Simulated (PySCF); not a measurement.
**C₃H₇NSSi: core binding energies at several levels of theory**

Aim: compute the core binding energies of C₃H₇NSSi (`CN1[SiH2]CC1=S`) at several levels, and see how far they spread and what each costs.

Programs: PySCF 2.14.0, with density-fitted response routines of our own. Each step states its level of theory. These are calculated values for one molecule in the gas phase, unless marked as measured. Atoms count from 0, in the outputs and in this text.

### Step 1. The starting structure

13 atoms, charge 0, multiplicity 1; geometry from: GFN2-xTB. The atoms were then displaced at random by about 0.01 Å, so the start is not that level's minimum.

Bonds of the start (Å): C0–N1 1.46, N1–Si2 1.77, Si2–C3 1.88, C3–C4 1.48, C4–S5 1.63, C4–N1 1.36, C0–H6 1.11, C0–H7 1.08, C0–H8 1.10, Si2–H9 1.47, Si2–H10 1.45, C3–H11 1.11, C3–H12 1.11.

### Step 2. Optimising the geometry at PBE0-D3(BJ)/def2-SVP

What the job is given:

```
{"job": {"xc": "PBE0", "basis": "def2-SVP", "d3": "d3bj", "grid": 1, "shake": 0.01, "kind": "geom"}, "charge": 0, "multiplicity": 1}
C      1.833670     0.201970     0.456130
N      0.428480     0.006530     0.116000
Si    -0.731720    -1.331950     0.113430
C     -1.654640     0.183500    -0.521930
C     -0.409950     0.959280    -0.361150
S     -0.096690     2.535000    -0.644640
H      2.069360     1.271910     0.267710
H      2.470340    -0.402970    -0.165370
H      1.985630     0.000690     1.523180
H     -0.987000    -1.817040     1.479520
H     -0.349370    -2.375120    -0.818220
H     -2.490050     0.570960     0.104020
H     -2.062250     0.180370    -1.559010
```

Command:

```bash
$ OMP_NUM_THREADS=1 python probes_run.py task.json out
```

One launch serves the whole session: the jobs run in the order shown.

The program printed:

```text
step   0  E = -860.17300251  max force = 0.050831
step   1  E = -860.17822530  max force = 0.011855
step   2  E = -860.17858130  max force = 0.001987
step   3  E = -860.17865696  max force = 0.002394
step   4  E = -860.17868587  max force = 0.001160
step   5  E = -860.17870106  max force = 0.000561
step   6  E = -860.17871141  max force = 0.000589
step   7  E = -860.17872090  max force = 0.000343
optimisation converged
```

Run time: 57 s. Hardware: 1 thread of Arm Neoverse V1, shared host; peak memory 0.51 GiB.

Relaxation path:

```csv
step,energy from step 0 (eV),largest force component (eV/Å)
0,0.0000,2.6138
1,-0.1421,0.6096
2,-0.1518,0.1022
3,-0.1539,0.1231
4,-0.1547,0.0596
5,-0.1551,0.0288
6,-0.1553,0.0303
7,-0.1556,0.0176
```

Close pairs (by a distance rule), those that changed most:

```csv
bond,before (Å),after (Å),change (Å)
C3–C4,1.475,1.529,+0.053
Si2–H10,1.450,1.492,+0.042
C0–H7,1.076,1.102,+0.026
C0–N1,1.459,1.437,-0.022
Si2–H9,1.472,1.492,+0.020
C3–H12,1.114,1.099,-0.015
C3–H11,1.113,1.099,-0.014
N1–C4,1.356,1.368,+0.013
```

The end geometry stands in the next job.

| at the end point | value |
| --- | --- |
| point group (found at 0.08 Å tolerance) | C1 |
| rotational constants (GHz, main isotopes) | 3.888, 1.872, 1.304 |
| dipole moment (D) | 3.95 |

### Step 3. X-ray photoelectron lines: SCAN, X2C

What the job is given:

```
{"job": {"kind": "xps"}, "charge": 0, "multiplicity": 1}
C      1.599839     0.792057     0.263227
N      0.241030     0.540564    -0.129974
Si    -0.944410    -0.785541    -0.143969
C     -1.891659     0.670762    -0.882854
C     -0.606113     1.470268    -0.668952
S     -0.317651     3.047137    -1.000471
H      1.800351     1.866967     0.136839
H      2.306182     0.221858    -0.361920
H      1.761027     0.513297     1.316196
H     -1.317325    -1.282020     1.212527
H     -0.573279    -1.941734    -1.010367
H     -2.738003     1.079389    -0.312460
H     -2.175546     0.619099    -1.943617
```

With the program's defaults for keys left out, this is: delta-SCF UKS SCAN, pcX-2 on the ionised atom, pcseg-1 elsewhere, spin-free X2C.

The program printed:

```text
ground state, core basis on atom 0 (C), 158 functions
  cycle   1  E = -862.38244892  |g| = 4.78e-01
  cycle   2  E = -862.18313916  |g| = 8.70e-01
  cycle   3  E = -862.42345892  |g| = 3.08e-01
  cycle   4  E = -862.45116181  |g| = 8.36e-02
  cycle   5  E = -862.45283811  |g| = 3.21e-02
  cycle   6  E = -862.45307688  |g| = 1.14e-02
  cycle   7  E = -862.45310389  |g| = 4.29e-03
  cycle   8  E = -862.45310982  |g| = 9.26e-04
  cycle   9  E = -862.45311344  |g| = 2.34e-04
  E(ground) = -862.50957078 Eh
hole in C 1s of atom 0
  cycle   1  E = -851.17004194  |g| = 1.50e+00
  cycle   2  E = -848.84560931  |g| = 2.42e+00
  cycle   3  E = -851.09006437  |g| = 1.02e+00
  cycle   4  E = -851.60763444  |g| = 5.16e-01
  cycle   5  E = -851.71275643  |g| = 1.94e-01
  cycle   6  E = -851.72150642  |g| = 1.35e-01
  cycle   7  E = -851.73103278  |g| = 3.29e-02
  cycle   8  E = -851.73168568  |g| = 9.37e-03
  cycle   9  E = -851.73175495  |g| = 2.08e-03
  cycle  10  E = -851.73175972  |g| = 1.10e-03
  cycle  11  E = -851.73175899  |g| = 3.59e-04
  E(ion) = -851.78681347 Eh   <S^2> = 0.7690   hole on atom = 1.000   binding energy = 291.781 eV
ground state, core basis on atom 1 (N), 158 functions
  cycle   1  E = -862.46857530  |g| = 7.46e-02
  cycle   2  E = -862.46851750  |g| = 2.55e-02
  cycle   3  E = -862.46837430  |g| = 3.33e-02
  cycle   4  E = -862.46864343  |g| = 1.20e-02
  cycle   5  E = -862.46868309  |g| = 2.52e-03
  cycle   6  E = -862.46868447  |g| = 5.36e-04
  cycle   7  E = -862.46868599  |g| = 8.88e-05
  E(ground) = -862.52399593 Eh
hole in N 1s of atom 1
  cycle   1  E = -846.84069285  |g| = 1.88e+00
  cycle   2  E = -844.69858775  |g| = 2.79e+00
  cycle   3  E = -847.11939442  |g| = 8.47e-01
  cycle   4  E = -847.15118419  |g| = 8.47e-01
  cycle   5  E = -847.57384153  |g| = 1.08e-01
  cycle   6  E = -847.57749658  |g| = 4.96e-02
  cycle   7  E = -847.57874078  |g| = 1.48e-02
  cycle   8  E = -847.57885854  |g| = 2.94e-03
  cycle   9  E = -847.57886229  |g| = 1.31e-03
  cycle  10  E = -847.57886258  |g| = 5.39e-04
  cycle  11  E = -847.57886257  |g| = 2.52e-04
  E(ion) = -847.63284145 Eh   <S^2> = 0.7689   hole on atom = 1.000   binding energy = 405.209 eV
ground state, core basis on atom 2 (Si), 169 functions
  cycle   1  E = -862.55230251  |g| = 2.87e-01
  cycle   2  E = -862.55231130  |g| = 4.09e-02
  cycle   3  E = -862.55195586  |g| = 4.59e-02
  cycle   4  E = -862.55231332  |g| = 2.61e-02
  cycle   5  E = -862.55251807  |g| = 4.64e-03
  cycle   6  E = -862.55252272  |g| = 9.65e-04
  cycle   7  E = -862.55252157  |g| = 2.18e-04
  E(ground) = -862.56801188 Eh
hole in Si 1s of atom 2
  cycle   1  E = -793.59138229  |g| = 4.35e+00
  cycle   2  E = -791.26183313  |g| = 2.81e+00
  cycle   3  E = -786.05700571  |g| = 2.96e+00
  cycle   4  E = -794.38116804  |g| = 6.66e-01
  cycle   5  E = -794.17907592  |g| = 9.45e-01
  cycle   6  E = -794.62755851  |g| = 2.25e-01
  cycle   7  E = -794.65511041  |g| = 9.28e-02
  cycle   8  E = -794.65809704  |g| = 4.67e-02
  cycle   9  E = -794.65944061  |g| = 8.71e-03
  cycle  10  E = -794.65947365  |g| = 4.28e-03
  cycle  11  E = -794.65948713  |g| = 9.55e-04
  cycle  12  E = -794.65948770  |g| = 3.13e-04
  E(ion) = -794.68285133 Eh   <S^2> = 0.7529   hole on atom = 1.000   binding energy = 1847.249 eV
hole in Si 2p of atom 2
  cycle   1  E = -858.25061269  |g| = 1.24e+00
  cycle   2  E = -856.12910287  |g| = 1.91e+00
  cycle   3  E = -857.94255105  |g| = 9.19e-01
  cycle   4  E = -858.53604407  |g| = 3.04e-01
  cycle   5  E = -858.54631876  |g| = 2.79e-01
  cycle   6  E = -858.58456362  |g| = 3.40e-02
  cycle   7  E = -858.58498213  |g| = 2.06e-02
  cycle   8  E = -858.58515961  |g| = 9.16e-03
  cycle   9  E = -858.58520813  |g| = 2.49e-03
  cycle  10  E = -858.58521099  |g| = 7.70e-04
  cycle  11  E = -858.58521317  |g| = 2.85e-04
  E(ion) = -858.61183723 Eh   <S^2> = 0.7538   hole on atom = 1.003   binding energy = 107.653 eV
  2p3/2 = 107.406 eV   2p1/2 = 108.031 eV
ground state, core basis on atom 3 (C), 158 functions
  cycle   1  E = -862.45536832  |g| = 6.26e-02
  cycle   2  E = -862.45515359  |g| = 3.91e-02
  cycle   3  E = -862.45505522  |g| = 4.24e-02
  cycle   4  E = -862.45552791  |g| = 1.70e-02
  cycle   5  E = -862.45560845  |g| = 2.11e-03
  cycle   6  E = -862.45561134  |g| = 3.88e-04
  E(ground) = -862.51246891 Eh
hole in C 1s of atom 3
  cycle   1  E = -851.19489096  |g| = 1.51e+00
  cycle   2  E = -849.63094628  |g| = 2.28e+00
  cycle   3  E = -851.50709333  |g| = 6.60e-01
  cycle   4  E = -851.46435348  |g| = 7.22e-01
  cycle   5  E = -851.75723585  |g| = 2.06e-01
  cycle   6  E = -851.77222324  |g| = 1.16e-01
  cycle   7  E = -851.77885377  |g| = 1.12e-02
  cycle   8  E = -851.77890817  |g| = 6.70e-03
  cycle   9  E = -851.77893968  |g| = 2.25e-03
  cycle  10  E = -851.77894385  |g| = 9.58e-04
  cycle  11  E = -851.77894547  |g| = 4.58e-04
  E(ion) = -851.83481196 Eh   <S^2> = 0.7704   hole on atom = 1.000   binding energy = 290.554 eV
ground state, core basis on atom 4 (C), 158 functions
  cycle   1  E = -862.45739741  |g| = 5.76e-02
  cycle   2  E = -862.45735645  |g| = 1.98e-02
  cycle   3  E = -862.45727671  |g| = 2.64e-02
  cycle   4  E = -862.45743616  |g| = 8.77e-03
  cycle   5  E = -862.45745766  |g| = 8.67e-04
  cycle   6  E = -862.45745696  |g| = 3.97e-04
  E(ground) = -862.51386503 Eh
hole in C 1s of atom 4
  cycle   1  E = -851.11369525  |g| = 1.52e+00
  cycle   2  E = -849.11478194  |g| = 2.56e+00
  cycle   3  E = -851.39423341  |g| = 7.09e-01
  cycle   4  E = -851.12897279  |g| = 9.64e-01
  cycle   5  E = -851.70818752  |g| = 8.06e-02
  cycle   6  E = -851.71132212  |g| = 4.34e-02
  cycle   7  E = -851.71224636  |g| = 1.68e-02
  cycle   8  E = -851.71241453  |g| = 6.24e-03
  cycle   9  E = -851.71244579  |g| = 4.62e-03
  cycle  10  E = -851.71247309  |g| = 1.81e-03
  cycle  11  E = -851.71248060  |g| = 2.14e-03
  cycle  12  E = -851.71248687  |g| = 1.27e-03
  cycle  13  E = -851.71249058  |g| = 1.03e-03
  cycle  14  E = -851.71249581  |g| = 3.87e-04
  E(ion) = -851.76938331 Eh   <S^2> = 0.8053   hole on atom = 1.000   binding energy = 292.372 eV
ground state, core basis on atom 5 (S), 169 functions
  cycle   1  E = -862.59979074  |g| = 4.06e-01
  cycle   2  E = -862.59658322  |g| = 1.12e-01
  cycle   3  E = -862.57456621  |g| = 2.97e-01
  cycle   4  E = -862.60043063  |g| = 2.00e-02
  cycle   5  E = -862.60049071  |g| = 1.09e-02
  cycle   6  E = -862.60051820  |g| = 1.80e-03
  cycle   7  E = -862.60051844  |g| = 6.30e-04
  cycle   8  E = -862.60051824  |g| = 1.73e-04
  E(ground) = -862.64319194 Eh
hole in S 1s of atom 5
  cycle   1  E = -770.41126821  |g| = 5.08e+00
  cycle   2  E = -770.30233306  |g| = 2.34e+00
  cycle   3  E = -767.62546118  |g| = 2.10e+00
  cycle   4  E = -771.45979727  |g| = 5.41e-01
  cycle   5  E = -771.57512589  |g| = 3.50e-01
  cycle   6  E = -771.63579623  |g| = 1.14e-01
  cycle   7  E = -771.64167785  |g| = 4.12e-02
  cycle   8  E = -771.64230920  |g| = 2.24e-02
  cycle   9  E = -771.64251998  |g| = 6.33e-03
  cycle  10  E = -771.64253979  |g| = 1.43e-03
  cycle  11  E = -771.64254126  |g| = 5.68e-04
  cycle  12  E = -771.64254122  |g| = 1.45e-04
  E(ion) = -771.67727970 Eh   <S^2> = 0.7515   hole on atom = 1.000   binding energy = 2475.309 eV
hole in S 2p of atom 5
  cycle   1  E = -855.97035542  |g| = 1.53e+00
  cycle   2  E = -855.59534791  |g| = 1.45e+00
  cycle   3  E = -856.18107092  |g| = 6.65e-01
  cycle   4  E = -856.39566038  |g| = 2.54e-01
  cycle   5  E = -856.42080947  |g| = 9.67e-02
  cycle   6  E = -856.42588631  |g| = 2.50e-02
  cycle   7  E = -856.42615258  |g| = 1.03e-02
  cycle   8  E = -856.42621459  |g| = 2.57e-03
  cycle   9  E = -856.42621706  |g| = 1.61e-03
  cycle  10  E = -856.42621867  |g| = 7.10e-04
  cycle  11  E = -856.42621700  |g| = 2.08e-04
  E(ion) = -856.47690528 Eh   <S^2> = 0.7532   hole on atom = 1.001   binding energy = 167.793 eV
  2p3/2 = 167.530 eV   2p1/2 = 168.772 eV
```

Wall time 68 s (1 thread of Arm Neoverse V1, shared host); peak memory 0.62 GiB.

The holes in one table. −ε is the ground-state orbital energy:

```
       hole  stands for                                        environment  ΔSCF (eV; 2p as the shell's mean)  −ε (eV)   ⟨S²⟩
  C1s on C0          C0                          methyl carbon bonded to N                             291.78    274.7  0.769
  N1s on N1          N1                            thioamide-type nitrogen                             405.21    387.1  0.769
Si1s on Si2         Si2  silicon bonded to C, N, 2 H, in a 4-membered ring                            1847.25   1794.3  0.753
Si2p on Si2         Si2  silicon bonded to C, N, 2 H, in a 4-membered ring                             107.61     97.1  0.754
  C1s on C3          C3                               sp3 CH2 bonded to Si                             290.55    274.1  0.770
  C1s on C4          C4                                thiocarbonyl carbon                             292.37    276.3  0.805
  S1s on S5          S5                                      thione sulfur                            2475.31   2413.6  0.751
  S2p on S5          S5                                      thione sulfur                             167.94    156.7  0.753
```

With the spin-orbit splitting: Si2 2p3/2 107.41, 2p1/2 108.03 eV; S5 2p3/2 167.53, 2p1/2 168.77 eV. The table gives each 2p level as the mean over the whole 2p shell (two parts 2p3/2, one part 2p1/2), which differs a little from the single hole in the log.

### Step 4. Core holes by ΔSCF: B3LYP, X2C

The job, as its differences from that of step 3:

```diff
@@ -1,2 +1,2 @@
-{"job": {"kind": "xps"}, "charge": 0, "multiplicity": 1}
+{"job": {"kind": "xps", "xc": "B3LYP"}, "charge": 0, "multiplicity": 1}
 C      1.599839     0.792057     0.263227
```

With the program's defaults for keys left out, this is: delta-SCF UKS B3LYP, pcX-2 on the ionised atom, pcseg-1 elsewhere, spin-free X2C.

The program printed:

```text
ground state, core basis on atom 0 (C), 158 functions
  cycle   1  E = -862.50463448  |g| = 4.39e-01
  cycle   2  E = -862.37789133  |g| = 7.71e-01
  cycle   3  E = -862.55594114  |g| = 2.01e-01
  cycle   4  E = -862.56630301  |g| = 5.11e-02
  cycle   5  E = -862.56685326  |g| = 2.01e-02
  cycle   6  E = -862.56693752  |g| = 5.36e-03
  cycle   7  E = -862.56694518  |g| = 1.17e-03
  cycle   8  E = -862.56694519  |g| = 2.83e-04
  E(ground) = -862.56671069 Eh
hole in C 1s of atom 0
  cycle   1  E = -851.28768869  |g| = 1.51e+00
  cycle   2  E = -849.74914872  |g| = 2.22e+00
  cycle   3  E = -851.56524665  |g| = 6.87e-01
  cycle   4  E = -851.71844704  |g| = 5.05e-01
  cycle   5  E = -851.83195441  |g| = 1.37e-01
  cycle   6  E = -851.83824378  |g| = 7.98e-02
  cycle   7  E = -851.84158024  |g| = 1.57e-02
  cycle   8  E = -851.84170938  |g| = 3.94e-03
  cycle   9  E = -851.84172042  |g| = 9.01e-04
  cycle  10  E = -851.84172321  |g| = 4.15e-04
  E(ion) = -851.84141598 Eh   <S^2> = 0.7600   hole on atom = 1.000   binding energy = 291.850 eV
ground state, core basis on atom 1 (N), 158 functions
  cycle   1  E = -862.58022130  |g| = 5.58e-02
  cycle   2  E = -862.57983190  |g| = 4.73e-02
  cycle   3  E = -862.57998440  |g| = 3.85e-02
  cycle   4  E = -862.58034191  |g| = 5.11e-03
  cycle   5  E = -862.58034788  |g| = 1.13e-03
  cycle   6  E = -862.58034861  |g| = 2.31e-04
  E(ground) = -862.58030971 Eh
hole in N 1s of atom 1
  cycle   1  E = -846.96491818  |g| = 1.89e+00
  cycle   2  E = -845.36907623  |g| = 2.60e+00
  cycle   3  E = -847.40934550  |g| = 6.87e-01
  cycle   4  E = -847.42978471  |g| = 6.89e-01
  cycle   5  E = -847.69262507  |g| = 7.75e-02
  cycle   6  E = -847.69467568  |g| = 2.86e-02
  cycle   7  E = -847.69508912  |g| = 8.01e-03
  cycle   8  E = -847.69512137  |g| = 1.78e-03
  cycle   9  E = -847.69512416  |g| = 6.40e-04
  cycle  10  E = -847.69512502  |g| = 2.99e-04
  E(ion) = -847.69501400 Eh   <S^2> = 0.7607   hole on atom = 1.000   binding energy = 405.050 eV
ground state, core basis on atom 2 (Si), 169 functions
  cycle   1  E = -862.63863806  |g| = 1.67e-01
  cycle   2  E = -862.63845352  |g| = 5.94e-02
  cycle   3  E = -862.63805490  |g| = 6.68e-02
  cycle   4  E = -862.63894895  |g| = 1.72e-02
  cycle   5  E = -862.63901636  |g| = 4.27e-03
  cycle   6  E = -862.63902202  |g| = 7.56e-04
  cycle   7  E = -862.63902145  |g| = 1.12e-04
  E(ground) = -862.63880929 Eh
hole in Si 1s of atom 2
  cycle   1  E = -793.71616524  |g| = 4.39e+00
  cycle   2  E = -792.01614253  |g| = 2.64e+00
  cycle   3  E = -788.94508529  |g| = 2.40e+00
  cycle   4  E = -794.65668155  |g| = 5.34e-01
  cycle   5  E = -794.68328419  |g| = 5.04e-01
  cycle   6  E = -794.79240980  |g| = 1.06e-01
  cycle   7  E = -794.80036864  |g| = 2.64e-02
  cycle   8  E = -794.80047771  |g| = 2.36e-02
  cycle   9  E = -794.80078647  |g| = 5.82e-03
  cycle  10  E = -794.80080552  |g| = 1.92e-03
  cycle  11  E = -794.80080765  |g| = 4.40e-04
  E(ion) = -794.80062819 Eh   <S^2> = 0.7520   hole on atom = 1.000   binding energy = 1845.971 eV
hole in Si 2p of atom 2
  cycle   1  E = -858.34525278  |g| = 1.23e+00
  cycle   2  E = -856.67409232  |g| = 1.76e+00
  cycle   3  E = -858.21054428  |g| = 7.92e-01
  cycle   4  E = -858.64908844  |g| = 2.43e-01
  cycle   5  E = -858.66150888  |g| = 2.08e-01
  cycle   6  E = -858.68115030  |g| = 2.13e-02
  cycle   7  E = -858.68136152  |g| = 9.69e-03
  cycle   8  E = -858.68139928  |g| = 4.41e-03
  cycle   9  E = -858.68141011  |g| = 1.34e-03
  cycle  10  E = -858.68141157  |g| = 4.48e-04
  E(ion) = -858.68122651 Eh   <S^2> = 0.7539   hole on atom = 1.002   binding energy = 107.691 eV
  2p3/2 = 107.440 eV   2p1/2 = 108.061 eV
ground state, core basis on atom 3 (C), 158 functions
  cycle   1  E = -862.56882848  |g| = 4.51e-02
  cycle   2  E = -862.56871686  |g| = 2.91e-02
  cycle   3  E = -862.56876226  |g| = 2.62e-02
  cycle   4  E = -862.56894727  |g| = 6.98e-03
  cycle   5  E = -862.56895805  |g| = 1.71e-03
  cycle   6  E = -862.56895981  |g| = 2.68e-04
  E(ground) = -862.56847900 Eh
hole in C 1s of atom 3
  cycle   1  E = -851.31371291  |g| = 1.52e+00
  cycle   2  E = -850.23205436  |g| = 2.08e+00
  cycle   3  E = -851.74149360  |g| = 5.04e-01
  cycle   4  E = -851.73446590  |g| = 5.25e-01
  cycle   5  E = -851.88370788  |g| = 1.11e-01
  cycle   6  E = -851.88786508  |g| = 5.92e-02
  cycle   7  E = -851.88941710  |g| = 6.29e-03
  cycle   8  E = -851.88943805  |g| = 2.58e-03
  cycle   9  E = -851.88944304  |g| = 6.43e-04
  cycle  10  E = -851.88944220  |g| = 2.78e-04
  E(ion) = -851.88902808 Eh   <S^2> = 0.7607   hole on atom = 1.000   binding energy = 290.603 eV
ground state, core basis on atom 4 (C), 158 functions
  cycle   1  E = -862.57003499  |g| = 4.62e-02
  cycle   2  E = -862.56973429  |g| = 4.12e-02
  cycle   3  E = -862.56997828  |g| = 2.62e-02
  cycle   4  E = -862.57014543  |g| = 7.82e-03
  cycle   5  E = -862.57016175  |g| = 1.10e-03
  cycle   6  E = -862.57016162  |g| = 1.89e-04
  E(ground) = -862.56989702 Eh
hole in C 1s of atom 4
  cycle   1  E = -851.23488642  |g| = 1.53e+00
  cycle   2  E = -849.59748497  |g| = 2.41e+00
  cycle   3  E = -851.59534174  |g| = 6.14e-01
  cycle   4  E = -851.49532677  |g| = 7.54e-01
  cycle   5  E = -851.82052497  |g| = 6.94e-02
  cycle   6  E = -851.82243101  |g| = 4.20e-02
  cycle   7  E = -851.82333543  |g| = 9.15e-03
  cycle   8  E = -851.82341066  |g| = 3.73e-03
  cycle   9  E = -851.82346628  |g| = 2.68e-03
  cycle  10  E = -851.82351775  |g| = 2.03e-03
  cycle  11  E = -851.82357607  |g| = 1.58e-03
  cycle  12  E = -851.82362494  |g| = 1.19e-03
  cycle  13  E = -851.82364147  |g| = 5.77e-04
  cycle  14  E = -851.82364247  |g| = 1.86e-04
  E(ion) = -851.82332523 Eh   <S^2> = 0.8211   hole on atom = 1.000   binding energy = 292.429 eV
ground state, core basis on atom 5 (S), 169 functions
  cycle   1  E = -862.70242989  |g| = 2.25e-01
  cycle   2  E = -862.70253679  |g| = 4.43e-02
  cycle   3  E = -862.70245498  |g| = 3.55e-02
  cycle   4  E = -862.70264212  |g| = 1.71e-02
  cycle   5  E = -862.70272560  |g| = 3.29e-03
  cycle   6  E = -862.70272801  |g| = 7.63e-04
  cycle   7  E = -862.70272751  |g| = 1.76e-04
  E(ground) = -862.70255755 Eh
hole in S 1s of atom 5
  cycle   1  E = -770.59610871  |g| = 5.14e+00
  cycle   2  E = -770.78763570  |g| = 2.24e+00
  cycle   3  E = -770.76597067  |g| = 1.38e+00
  cycle   4  E = -771.67863189  |g| = 5.07e-01
  cycle   5  E = -771.78935646  |g| = 2.32e-01
  cycle   6  E = -771.81329694  |g| = 5.16e-02
  cycle   7  E = -771.81412586  |g| = 3.52e-02
  cycle   8  E = -771.81472485  |g| = 4.92e-03
  cycle   9  E = -771.81473459  |g| = 2.31e-03
  cycle  10  E = -771.81473681  |g| = 4.95e-04
  E(ion) = -771.81458123 Eh   <S^2> = 0.7516   hole on atom = 1.000   binding energy = 2473.188 eV
hole in S 2p of atom 5
  cycle   1  E = -856.10160856  |g| = 1.52e+00
  cycle   2  E = -855.95293546  |g| = 1.31e+00
  cycle   3  E = -856.41922630  |g| = 5.01e-01
  cycle   4  E = -856.52854945  |g| = 1.98e-01
  cycle   5  E = -856.54427464  |g| = 5.73e-02
  cycle   6  E = -856.54590644  |g| = 1.47e-02
  cycle   7  E = -856.54602005  |g| = 4.45e-03
  cycle   8  E = -856.54602879  |g| = 1.70e-03
  cycle   9  E = -856.54602921  |g| = 4.05e-04
  E(ion) = -856.54587633 Eh   <S^2> = 0.7519   hole on atom = 1.001   binding energy = 167.532 eV
  2p3/2 = 167.229 eV   2p1/2 = 168.457 eV
```

Run time: 86 s. Hardware: 1 thread of Arm Neoverse V1, shared host; peak memory 0.83 GiB.

Binding energies by hole, beside the orbital energy of the ground state; the difference holds orbital relaxation and, for a density functional, its self-interaction error:

| hole | stands for | environment | ΔSCF (eV; 2p as the shell's mean) | −ε (eV) | ⟨S²⟩ |
| --- | --- | --- | --- | --- | --- |
| C1s on C0 | C0 | methyl carbon bonded to N | 291.85 | 278.0 | 0.760 |
| N1s on N1 | N1 | thioamide-type nitrogen | 405.05 | 390.8 | 0.761 |
| Si1s on Si2 | Si2 | silicon bonded to C, N, 2 H, in a 4-membered ring | 1845.97 | 1803.9 | 0.752 |
| Si2p on Si2 | Si2 | silicon bonded to C, N, 2 H, in a 4-membered ring | 107.65 | 99.7 | 0.754 |
| C1s on C3 | C3 | sp3 CH2 bonded to Si | 290.60 | 277.4 | 0.761 |
| C1s on C4 | C4 | thiocarbonyl carbon | 292.43 | 279.5 | 0.821 |
| S1s on S5 | S5 | thione sulfur | 2473.19 | 2423.7 | 0.752 |
| S2p on S5 | S5 | thione sulfur | 167.64 | 159.0 | 0.752 |

With the spin-orbit splitting: Si2 2p3/2 107.44, 2p1/2 108.06 eV; S5 2p3/2 167.23, 2p1/2 168.46 eV. The table gives each 2p level as the mean over the whole 2p shell (two parts 2p3/2, one part 2p1/2), which differs a little from the single hole in the log.

(Continued in part 2 of 4.)
